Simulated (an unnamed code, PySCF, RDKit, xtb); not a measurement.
**CHFSSe: from the formula to a structure**

Only the formula CHFSSe is given. Aim: find the structure of lowest free energy at 298.15 K, then its properties.

The funnel: GFN2-xTB relaxations, single points with a density functional, relaxations at B3LYP/6-31G*, harmonic vibrations, and a last energy at a higher level. All values are calculated.

7 further runs of the same task are left out: 7 set aside as unsound or not needed.

**1. Drawing up candidates**

A program enumerates the bonding patterns with one Lewis structure each (two rings at most, one unusual centre or charged pair), with their diastereomers. O–O, O–halogen and N–halogen bonds and N–N–N chains are not drawn. That gives 23 candidates.

c005 FC1=[SeH]S1; c041 C#[Se]SF; c059 F[Se]C=S; c117 F[Se]#CS; c123 FC1=[SH][Se]1; c135 FSC=[Se]; c148 FC=[Se]=S; c281 F[Se@@]1=CS1; c321 F[S@@]1=C[Se]1; c407 FC(=S)[SeH]; c489 FC#[SH]=[Se]; c543 FC#S[SeH]; c550 FC#[SeH]=S; c561 FC#[Se]S; c573 F[C@@H]1S[Se]1; c699 C#S[Se]F; c713 FC(S)=[Se]; c738 FC=S=[Se]; c817 FSC#[SeH]; c863 F[SH]=C=[Se]; c940 C#[Se](F)=S; c952 F[SeH]=C=S; c973 C#S(F)=[Se].

Candidates are built by distance geometry, with a force field where one applies, in up to four conformers (letters a to d). 10 starts with atoms placed at random are added, to find patterns that the rules miss.

**Question.** With final energies at CCSD(T)/def2-TZVP, which structure will this search put lowest in free energy, and by what margin?

| quantity | value |
| --- | --- |
| lowest structure found | FC(=S)[SeH], singlet, Cs |
| next finalist | FC(S)=[Se], singlet, 2.1 kcal/mol higher in G |
| share at equilibrium, among the finalists | 96.0 % |
| harmonic wavenumbers, lowest and highest (B3LYP/6-31G*) | 249 and 2438 cm⁻¹ |
| rotational constants, same geometry | 0.2429, 0.06616, 0.052 cm⁻¹ |
| dipole moment (PBE0/def2-TZVPD) | 2.02 D |
| HOMO energy (PBE0/def2-TZVPD) | -7.42 eV |
| LUMO energy (PBE0/def2-TZVPD) | -2.35 eV |
| HOMO–LUMO gap (PBE0/def2-TZVPD) | 5.07 eV |
| lowest excitation (TD-PBE0/def2-SVPD) | 3.29 eV (f = 0.000) |
| strongest of the states computed, same level | 5.36 eV (f = 0.123) |
| lowest triplet excitation, same level, Tamm-Dancoff | 2.86 eV |
| vertical ionisation energy | 9.52 eV |
| vertical electron affinity | 0.52 eV |
| vertical triplet less singlet | +2.81 eV |

The search ends on `FC(=S)[SeH]`. The margin, 2.1 kcal/mol, is modest. r2SCAN-D4/def2-SVP, B3LYP/6-31G* and HF/def2-TZVP already put its bonding pattern lowest among the structures in one piece; GFN2-xTB, HF/STO-3G and MP2/def2-TZVP favour the singlet F[C@@H]1S[Se]1. Lowest found is not proven lowest: the search is finite, and each finalist counts with one conformer.
